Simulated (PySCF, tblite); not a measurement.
# C₆H₁₀FGaO: geometry, infrared bands and NMR shifts

Aim: predict the infrared bands and NMR shifts of C₆H₁₀FGaO (`CC(C)C1=[CH][Ga]([F])[O]C1`).

Computed with tblite 0.8.0 and PySCF 2.14.0, with density-fitted response routines of our own, on a single molecule in the gas phase. Atoms count from 0, in the outputs and in this text.

## (1) Starting geometry

19 atoms, charge 0, multiplicity 1; geometry from: force field or distance geometry start.

Bonds of the start (Å): C0–C1 1.48, C1–C2 1.52, C1–C3 1.52, C3–C4 1.33, C4–Ga5 2.16, Ga5–F6 1.96, Ga5–O7 2.01, O7–C8 1.38, C8–C3 1.45, C0–H9 1.10, C0–H10 1.10, C0–H11 1.12, C1–H12 1.10, C2–H13 1.08, C2–H14 1.12, C2–H15 1.13, C4–H16 1.05, C8–H17 1.11, C8–H18 1.13.

## (2) Optimising the geometry with GFN2-xTB

What the job is given:

```
{"job": {"kind": "relax", "xc": "GFN2-xTB", "basis": "xTB"}, "charge": 0, "multiplicity": 1}
C     -1.539600     0.963900    -0.801800
C     -1.078500    -0.305200    -0.201600
C     -1.622400    -0.385600     1.220300
C      0.433300    -0.335800    -0.060600
C      1.026500    -0.423100     1.127900
Ga     3.131100    -0.433700     0.623800
F      4.397100     1.065900     0.647800
O      2.378900    -1.175900    -1.082000
C      1.343100    -0.273300    -1.191200
H     -1.421100     0.952800    -1.900000
H     -0.938500     1.785300    -0.387300
H     -2.610900     1.114600    -0.506400
H     -1.369600    -1.204200    -0.756800
H     -1.465800    -1.349300     1.692700
H     -1.122400     0.418900     1.824300
H     -2.718900    -0.112600     1.170000
H      0.698500    -0.464000     2.129500
H      1.689100     0.749000    -1.434100
H      0.780300    -0.578300    -2.121800
```

Run with:

```console
$ OMP_NUM_THREADS=1 python probes_run.py task.json out
```

This one command runs all jobs of the session in turn.

What it wrote:

```text
step      E/eV     max force
  0    -760.52106    3.254
  1    -760.83536    2.066
  2    -760.96276    1.191
  3    -761.11129    0.863
  4    -761.24749    0.661
  5    -761.30135    0.716
  6    -761.35367    0.596
  7    -761.39022    0.504
  8    -761.42779    0.475
  9    -761.46376    0.603
 10    -761.50415    0.590
 11    -761.54364    0.486
 12    -761.58684    0.570
 13    -761.62944    0.553
 14    -761.66618    0.510
 15    -761.69809    0.447
 16    -761.73118    0.504
 17    -761.76072    0.451
 18    -761.78408    0.471
 19    -761.80672    0.413
 20    -761.83285    0.494
 21    -761.85986    0.572
 22    -761.87489    0.792
 23    -761.90622    0.441
 24    -761.92239    0.279
 25    -761.93476    0.205
 26    -761.94083    0.223
 27    -761.94539    0.215
 28    -761.95064    0.174
 29    -761.95697    0.213
 30    -761.96436    0.194
 31    -761.97199    0.235
 32    -761.97947    0.244
 33    -761.98632    0.191
 34    -761.99181    0.170
 35    -761.99613    0.205
 36    -761.99975    0.166
 37    -762.00264    0.107
 38    -762.00478    0.101
 39    -762.00626    0.101
 40    -762.00744    0.094
 41    -762.00853    0.096
 42    -762.00956    0.091
 43    -762.01056    0.074
 44    -762.01175    0.077
 45    -762.01296    0.077
 46    -762.01476    0.090
 47    -762.01643    0.085
 48    -762.01769    0.066
 49    -762.01859    0.066
 50    -762.01945    0.076
 51    -762.02027    0.069
 52    -762.02095    0.062
 53    -762.02152    0.056
 54    -762.02211    0.063
 55    -762.02280    0.061
 56    -762.02346    0.052
 57    -762.02400    0.047
 58    -762.02443    0.052
 59    -762.02483    0.051
 60    -762.02525    0.047
 61    -762.02571    0.047
 62    -762.02623    0.053
 63    -762.02688    0.059
 64    -762.02760    0.065
 65    -762.02820    0.055
 66    -762.02858    0.040
 67    -762.02888    0.034
 68    -762.02920    0.039
 69    -762.02953    0.045
 70    -762.02982    0.034
 71    -762.03005    0.030
 72    -762.03025    0.039
 73    -762.03043    0.036
 74    -762.03058    0.024
 75    -762.03071    0.022
 76    -762.03084    0.024
 77    -762.03099    0.035
 78    -762.03121    0.041
 79    -762.03152    0.050
 80    -762.03194    0.053
 81    -762.03240    0.054
 82    -762.03284    0.047
 83    -762.03325    0.045
 84    -762.03372    0.063
 85    -762.03431    0.070
 86    -762.03485    0.059
 87    -762.03520    0.044
 88    -762.03540    0.032
 89    -762.03559    0.034
 90    -762.03582    0.035
 91    -762.03609    0.036
 92    -762.03639    0.042
 93    -762.03675    0.052
 94    -762.03718    0.057
 95    -762.03762    0.049
 96    -762.03800    0.046
 97    -762.03835    0.051
 98    -762.03881    0.047
 99    -762.03948    0.061
100    -762.04031    0.064
101    -762.04115    0.069
102    -762.04177    0.103
103    -762.04247    0.060
104    -762.04312    0.058
105    -762.04418    0.043
106    -762.04451    0.053
107    -762.04500    0.042
108    -762.04553    0.039
109    -762.04627    0.069
110    -762.04688    0.064
111    -762.04760    0.060
112    -762.04818    0.066
113    -762.04915    0.062
114    -762.04996    0.071
115    -762.05123    0.061
116    -762.05241    0.053
117    -762.05293    0.043
118    -762.05345    0.038
119    -762.05382    0.041
120    -762.05410    0.038
121    -762.05438    0.038
122    -762.05468    0.031
123    -762.05499    0.030
124    -762.05516    0.027
125    -762.05537    0.034
126    -762.05555    0.037
127    -762.05572    0.037
128    -762.05587    0.031
129    -762.05602    0.026
130    -762.05617    0.027
131    -762.05633    0.030
132    -762.05651    0.038
133    -762.05671    0.035
134    -762.05695    0.038
135    -762.05720    0.035
136    -762.05741    0.043
137    -762.05755    0.026
138    -762.05765    0.018
139    -762.05770    0.018
140    -762.05774    0.018
141    -762.05777    0.016
142    -762.05780    0.013
143    -762.05784    0.014
144    -762.05786    0.011
145    -762.05788    0.009
```

Relaxation path: (not every step is listed)

```
step  energy from step 0 (eV)  largest force (eV/Å)
   0                   0.0000                3.2542
   1                  -0.3143                2.0664
   2                  -0.4417                1.1908
   3                  -0.5902                0.8626
   4                  -0.7264                0.6605
   5                  -0.7803                0.7161
   6                  -0.8326                0.5962
   7                  -0.8692                0.5044
   8                  -0.9067                0.4748
  21                  -1.3388                0.5724
  34                  -1.4707                0.1704
  47                  -1.4954                0.0855
  60                  -1.5042                0.0475
  73                  -1.5094                0.0357
  86                  -1.5138                0.0586
  99                  -1.5184                0.0613
 112                  -1.5271                0.0659
 125                  -1.5343                0.0340
 138                  -1.5366                0.0181
 140                  -1.5367                0.0184
 141                  -1.5367                0.0164
 142                  -1.5367                0.0134
 143                  -1.5368                0.0136
 144                  -1.5368                0.0108
 145                  -1.5368                0.0088
```

Distances of close pairs at the start and the end, largest changes first:

```
  bond  before (Å)  after (Å)  change (Å)
Ga5–F6       1.963      1.755      -0.208
Ga5–O7       2.007      1.819      -0.187
C4–Ga5       2.164      2.018      -0.146
 C3–C8       1.453      1.530      +0.077
 C0–C1       1.478      1.532      +0.054
C2–H15       1.131      1.087      -0.044
C2–H14       1.123      1.086      -0.037
C0–H11       1.121      1.087      -0.034
```

The next job starts from the end point, and lists it.

## (3) Harmonic vibrations with GFN2-xTB

What the job is given:

```
{"job": {"kind": "ir", "xc": "GFN2-xTB", "basis": "xTB"}, "charge": 0, "multiplicity": 1}
C     -1.477556     1.263364    -0.532032
C     -1.021956    -0.155277    -0.175242
C     -1.718479    -0.639768     1.096029
C      0.479221    -0.168268    -0.039742
C      1.167024     0.233771     1.014303
Ga     3.092424     0.004348     0.453475
F      4.780404     0.168744     0.904171
O      2.614086    -0.623732    -1.185645
C      1.230612    -0.664139    -1.276871
H     -0.983042     1.611620    -1.435388
H     -1.241796     1.951161     0.276261
H     -2.551769     1.277003    -0.698962
H     -1.294414    -0.823092    -0.999899
H     -1.351075    -1.622133     1.382492
H     -1.547880     0.048373     1.919158
H     -2.790537    -0.706937     0.926900
H      0.794120     0.604976     1.950568
H      0.902450    -0.051977    -2.128044
H      0.908362    -1.698789    -1.458994
```

What it wrote:

```text
mode    cm-1     km/mol
  1      24.1      0.96
  2      66.5      4.92
  3      92.0     12.81
  4     118.2      2.58
  5     177.1      3.24
  6     197.7     29.30
  7     209.5      1.99
  8     226.6      0.42
  9     249.7      2.15
 10     279.0      2.51
 11     319.6      1.86
 12     431.1     27.31
 13     453.3     65.74
 14     468.9     65.54
 15     531.3      3.70
 16     561.0     21.20
 17     657.0     17.60
 18     710.9     26.96
 19     837.6      7.16
 20     910.8      3.77
 21     944.4      2.38
 22     962.2      4.52
 23     966.4     12.90
 24     988.1      0.25
 25    1052.5     30.35
 26    1118.1      5.87
 27    1126.7     20.73
 28    1135.9      5.97
 29    1186.0      1.31
 30    1210.9      1.31
 31    1285.8      0.11
 32    1296.7      1.27
 33    1332.3     11.11
 34    1402.0      6.16
 35    1415.5      3.42
 36    1450.0      1.79
 37    1488.4      1.23
 38    1489.3      2.07
 39    1499.2      7.09
 40    1501.5      4.95
 41    1644.6     14.11
 42    2856.8     34.08
 43    2881.8     31.43
 44    2930.8     33.15
 45    3037.7      7.11
 46    3040.6     12.76
 47    3042.2     57.90
 48    3043.5     23.11
 49    3046.2     29.56
 50    3052.1     32.03
 51    3102.8      5.49
```

Which atoms move in the most intense modes:

| cm⁻¹ | km/mol | atoms |
| --- | --- | --- |
| 453 | 65.7 | F6 45 %, Ga5 16 % |
| 469 | 65.5 | F6 21 %, O7 17 %, C1 14 %, Ga5 13 % |
| 1052 | 30.4 | C8 33 %, O7 26 %, C3 17 % |
| 2857 | 34.1 | H18 53 %, H17 38 % |
| 2882 | 31.4 | H17 55 %, H18 41 % |
| 2931 | 33.1 | H12 92 % |
| 3042 | 57.9 | H11 32 %, H15 26 %, H13 16 %, H9 10 % |
| 3052 | 32.0 | H14 79 % |

## (4) Nuclear shieldings: PBE0/pcSseg-1

The job, as its differences from that of step 3:

```diff
@@ -1,2 +1,2 @@
-{"job": {"kind": "ir", "xc": "GFN2-xTB", "basis": "xTB"}, "charge": 0, "multiplicity": 1}
+{"job": {"kind": "nmr", "xc": "PBE0", "basis": "pcSseg-1"}, "charge": 0, "multiplicity": 1}
 C     -1.477556     1.263364    -0.532032
```

Level: GIAO PBE0/pcSseg-1 NMR shielding, non-relativistic, gas phase.

What it wrote:

```text
coarse grid: 73696 points
cycle   1  E = -2333.4182527238  dE =  5.131e-01  |g| = 1.373e+00  |ddm| = 4.133e+00
cycle   2  E = -2332.8640401573  dE =  5.542e-01  |g| = 2.259e+00  |ddm| = 2.463e+00
cycle   3  E = -2333.6456512344  dE = -7.816e-01  |g| = 3.416e-01  |ddm| = 1.861e+00
cycle   4  E = -2333.6664043632  dE = -2.075e-02  |g| = 1.206e-01  |ddm| = 3.895e-01
cycle   5  E = -2333.6690007803  dE = -2.596e-03  |g| = 3.257e-02  |ddm| = 1.218e-01
cycle   6  E = -2333.6691955667  dE = -1.948e-04  |g| = 9.640e-03  |ddm| = 2.846e-02
cycle   7  E = -2333.6692126256  dE = -1.706e-05  |g| = 2.561e-03  |ddm| = 1.017e-02
cycle   8  E = -2333.6692141113  dE = -1.486e-06  |g| = 6.906e-04  |ddm| = 2.887e-03
final grid: 157072 points
cycle   9  E = -2333.6692549234  dE = -6.818e-09  |g| = 9.151e-04  |ddm| = 2.807e-03
cycle  10  E = -2333.6692546814  dE =  2.420e-07  |g| = 1.364e-03  |ddm| = 2.141e-03
cycle  11  E = -2333.6692551236  dE = -4.423e-07  |g| = 1.599e-04  |ddm| = 1.310e-03
cycle  12  E = -2333.6692551297  dE = -6.049e-09  |g| = 1.691e-05  |ddm| = 1.431e-04
cycle  13  E = -2333.6692551297  dE = -5.321e-11  |g| = 9.720e-06  |ddm| = 2.320e-05
converged SCF energy = -2333.6692551297

GIAO shielding tensors (ppm)
atom      isotropic    diamagn.    paramagn.     s11        s22        s33       span
  0 C      158.597     247.640     -89.044    141.860    149.874    184.056     42.195
  1 C      149.421     244.883     -95.462    139.130    146.408    162.724     23.594
  2 C      163.382     247.333     -83.951    147.901    157.040    185.206     37.306
  3 C       -3.541     267.076    -270.617   -131.318    -23.412    144.106    275.425
  4 C       74.921     253.875    -178.954    -13.691     56.144    182.309    196.000
  5 Ga    1502.762    2641.580   -1138.817   1252.942   1580.357   1674.987    422.045
  6 F      338.048     476.072    -138.025    227.102    357.304    429.737    202.635
  7 O      228.367     399.867    -171.499     27.871    309.591    347.640    319.770
  8 C      113.811     244.791    -130.980     91.823    100.538    149.072     57.248
  9 H       30.447      30.927      -0.480     25.808     29.316     36.217     10.409
 10 H       30.795      31.320      -0.525     27.212     29.890     35.283      8.071
 11 H       30.471      30.047       0.424     26.439     27.371     37.602     11.163
 12 H       29.658      33.327      -3.669     25.858     29.089     34.029      8.171
 13 H       30.516      30.727      -0.211     26.331     28.349     36.869     10.538
 14 H       30.276      31.522      -1.246     26.344     29.614     34.870      8.527
 15 H       30.519      29.773       0.746     26.146     27.857     37.555     11.409
 16 H       25.484      33.124      -7.640     22.992     24.390     29.071      6.079
 17 H       27.051      30.277      -3.226     21.369     27.619     32.167     10.798
 18 H       27.273      29.972      -2.699     21.421     27.803     32.594     11.173
```

Wall time 3 min (1 thread of Intel Xeon at 2.50GHz, shared host); peak memory 1.1 GiB.

The references, computed at this level on geometries of the same kind, shield at (ppm): ¹H TMS 31.72, ¹³C TMS 186.9, ¹⁹F CFCl3 170.9, ¹⁷O H2O 336.1. Their shielding less the atom's gives the shift. The references are single molecules in the gas phase, so shifts against H2O, NH3, PH3, H3PO4 or CFCl3 are not on the usual liquid scales and can be off by tens of ppm. Atoms listed in one row are averaged.

```csv
atoms,environment,σ (ppm),δ (ppm)
C3,fully substituted alkene carbon,-3.5,190.5
C4,alkene CH,74.9,112.0
C8,allylic sp3 CH2 bonded to O,113.8,73.1
C1,allylic sp3 CH,149.4,37.5
"C0, C2",methyl carbon,161.0,25.9
H16,hydrogen on an alkene CH,25.48,6.23
"H17, H18",hydrogen on an allylic sp3 CH2 bonded to O,27.16,4.55
H12,hydrogen on an allylic sp3 CH,29.66,2.06
"H9, H10, H11, H13, H14, H15",hydrogen on a methyl carbon,30.50,1.21
Ga5,"Ga bonded to C, F, O, in a 5-membered ring",1503,–
F6,fluorine bonded to Ga,338.0,-167.1
O7,"oxygen bonded to C, Ga, in a 5-membered ring",228.4,107.7
```

The run also stored atomic charges by several schemes (e):

```csv
atoms,Mulliken,IAO,Hirshfeld,ESP fit
"C0, C2",-0.19,-0.41,-0.12,-0.56
C1,-0.31,-0.10,-0.01,0.44
C3,-0.28,0.03,0.01,0.16
C4,-0.39,-0.45,-0.18,-0.85
Ga5,1.15,1.09,0.60,1.09
F6,-0.49,-0.51,-0.30,-0.44
O7,-0.69,-0.61,-0.29,-0.58
C8,0.25,-0.05,-0.01,0.13
```

Mayer bond orders: C0–C1 1.02, C1–C2 1.04, C1–C3 0.98, C3–C4 1.78, C4–Ga5 0.91, Ga5–F6 0.84, Ga5–O7 0.84, O7–C8 0.97, C8–C3 1.00.

Ring of atoms C3, C4, Ga5, O7, C8: NICS(0) -7.0, NICS(1) -5.0, NICS(1)zz -7.9 ppm (means of both faces).

Orbitals, density, ELF and potential are computed afterwards from the orbital file.

Frontier orbitals at PBE0/pcSseg-1, with the share of their density that lies nearest to each atom:

| orbital | energy (eV) | lies on |
| --- | --- | --- |
| HOMO | -7.76 | C4 32 %; O7 16 %; C3 16 % |
| LUMO | -0.86 | Ga5 38 %; C3 19 %; C4 13 % |

ELF in a plane through or near 5 of the atoms.

Ten even steps from ' ' (0.00) to '@' (1.00):
```
                                                        
                                                        
                                                        
                                  ..                    
                              ..**%%--                  
        ::::..  ..--==----::  ++@@@@**..                
      ..====::..::==****++--  ++@@@@++....              
      ::++++--....::######++  --**++**####              
      ..==--::::--..==**%%##::++##==##@@%%..            
        ::............==++::%%++%%**==**++              
              ==####..##**::@@++::--                    
            ..**++******@@++++==**::                    
            ::##++++**..**....****..                    
            ::**%%++==@@@@==  ....                      
              ====..==@@@@%%                            
                    --@@@@##                            
                    ..####..                            
                                                        
                                                        
                                                        
```
The map spans 14.5 Å across and 9.3 Å up, centred on the molecule. Atoms in the plane (x, y in Å): C1 (1.0, -0.2), C3 (-0.5, 0.0), O7 (-2.7, -1.0), H14 (1.7, 1.8), H17 (-1.1, -2.0).

log10 of the density (e/Å³) in the same plane.

Ten even steps from '0' (-4.0) to '9' (1.6):
```
0000000000000000000000000000
0000000000000000000000000000
0000000001111111111000000000
0000011112222222332200000000
0001222223333333443310000000
0013444444455445665421000000
0024555555566545776532100000
0024565676667656776542100000
0024555786667766776643100000
0013455676567777766542100000
0001334677677779865432100000
0000134688777667764431000000
0000134688777656654321000000
0000024566677545543320000000
0000013455577533332210000000
0000001233455432221000000000
0000000012344321100000000000
0000000001222110000000000000
0000000000000000000000000000
0000000000000000000000000000
```
The map spans 14.5 Å across and 9.3 Å up, centred on the molecule. Atoms in the plane (x, y in Å): C1 (1.0, -0.2), C3 (-0.5, 0.0), O7 (-2.7, -1.0), H14 (1.7, 1.8), H17 (-1.1, -2.0).

On the surface of density 0.002 e/bohr³ the electrostatic potential runs from -1.61 V near O7 to 2.35 V near Ga5.

## (5) Results

| quantity | value |
| --- | --- |
| strongest single infrared mode (GFN2-xTB) | 453 cm⁻¹, 66 km/mol |
| zero-point energy (GFN2-xTB) | 91.6 kcal/mol |
| ¹³C shifts against TMS (PBE0/pcSseg-1, means over atoms taken as alike) | 190.5, 112.0, 73.1, 37.5, 25.9 ppm |
| ¹H shifts against TMS (PBE0/pcSseg-1, means over atoms taken as alike) | 6.23, 4.55, 2.06, 1.21 ppm |
| ¹⁹F shifts against CFCl3 (PBE0/pcSseg-1) | -167.1 ppm |
| ¹⁷O shifts against H2O (PBE0/pcSseg-1) | 107.7 ppm |
| shieldings of Ga (PBE0/pcSseg-1) | Ga5 1502.8 ppm |
| surface potential, least and greatest | -1.61 V and 2.35 V |

**Reading.** The optimisation took 145 steps and gained 1.537 eV; among the close pairs (by a distance rule), Ga5–F6 changed most, from 1.963 to 1.755 Å. All 51 modes are real, so the xTB geometry is a minimum. The strongest single mode, at 453 cm⁻¹, is spread over many atoms; the largest shares are those of F6, Ga5. GFN2-xTB is a fitted tight-binding method: band positions and strengths are rough. Its intensities can rank the bands wrongly. H16 (hydrogen on an alkene CH) lies farthest downfield among hydrogen, at 6.23 ppm; a vinylic proton, deshielded by the sp2 carbon and the C=C anisotropy. At PBE0/pcSseg-1: The largest span, 422 ppm, is at Ga5, where the paramagnetic term is -1139 ppm. At PBE0/pcSseg-1, counted by nearest atom on the grid, the HOMO lies on C4 32 %; O7 16 %, the LUMO on Ga5 38 %; C3 19 %. Spin-orbit coupling is left out, which matters for shieldings and couplings at and beside the heavy atoms.
